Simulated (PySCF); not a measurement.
# C3H3NdO6 (Nd(HCOO)3): the cost of one run

The runs use PySCF 2.14.0; BP86, Nd lcecp-1-SVP with ECP49, O def2-SVP, C def2-SVP, H def2-SVP; scalar-relativistic core potentials, no spin–orbit coupling.

4 further runs of the same task are left out: 2 for a known fault of the program, 2 that didn't finish.

### Step 1. Starting geometry

13 atoms, charge 0, spin multiplicity 1.

Angles: O2–Nd1–O3 51.7°, O2–Nd1–C4 25.9°, O2–Nd1–O6 102.4°, O2–Nd1–O7 126.5°, O2–Nd1–C8 116.7°, O2–Nd1–O10 102.4°, O2–Nd1–O11 126.5°, O2–Nd1–C12 116.7°, O3–Nd1–C4 25.9°, O3–Nd1–O6 126.5°, O3–Nd1–O7 102.4°, O3–Nd1–C8 116.7°, O3–Nd1–O10 126.5°, O3–Nd1–O11 102.4°, O3–Nd1–C12 116.7°, C4–Nd1–O6 116.7°, C4–Nd1–O7 116.7°, C4–Nd1–C8 120.0° and more.

Coordinates:

```xyz
13

Nd    0.0000    0.0000    0.0000
O     2.2700    0.0000    1.1000
O     2.2700    0.0000   -1.1000
C     2.8900    0.0000    0.0000
H     3.9900    0.0000    0.0000
O    -1.1350    1.9659    1.1000
O    -1.1350    1.9659   -1.1000
C    -1.4450    2.5028    0.0000
H    -1.9950    3.4555    0.0000
O    -1.1350   -1.9659    1.1000
O    -1.1350   -1.9659   -1.1000
C    -1.4450   -2.5028    0.0000
H    -1.9950   -3.4555    0.0000
```

Formal oxidation states: Nd +3. Ligands: HCOO is formate. Each metal's 3 4f electrons lie in its core potential, so multiplicities, spins and levels count the valence alone.

### Step 2. SCF at the start, singlet

run.py (the lines that set the calculation) reads:

```python
mol = gto.M(atom='''
Nd     0.00000     0.00000     0.00000
O      2.27000     0.00000     1.10000
O      2.27000     0.00000    -1.10000
C      2.89000     0.00000     0.00000
H      3.99000     0.00000     0.00000
O     -1.13500     1.96590     1.10000
O     -1.13500     1.96590    -1.10000
C     -1.44500     2.50280     0.00000
H     -1.99500     3.45550     0.00000
O     -1.13500    -1.96590     1.10000
O     -1.13500    -1.96590    -1.10000
C     -1.44500    -2.50280     0.00000
H     -1.99500    -3.45550     0.00000''',
    basis={'Nd': 'lcecp-1-SVP', 'O': 'def2-SVP', 'C': 'def2-SVP', 'H': 'def2-SVP'},
    ecp={'Nd': 'lcecp-1-SVP'},
    charge=0, spin=0)
mf = dft.RKS(mol, xc='B88,P86')
mf.grids.atom_grid = (50, 194)  # f atoms: unpruned, at least (60, 302)
mf = mf.density_fit()  # fitting sets: Nd AutoAux, O def2-universal-JKFIT, C def2-universal-JKFIT, H def2-universal-JKFIT
mf.conv_tol = 1e-08; mf.max_cycle = 55
mf.kernel(dm0)  # dm0: free metal ions and neutral atoms
```

The run is started by

```sh
$ OMP_NUM_THREADS=4 python run.py
```

What time and memory should one allow on 4 threads of Arm Neoverse V2, shared host?

About 5.8 s, with a peak of 0.93 GiB.
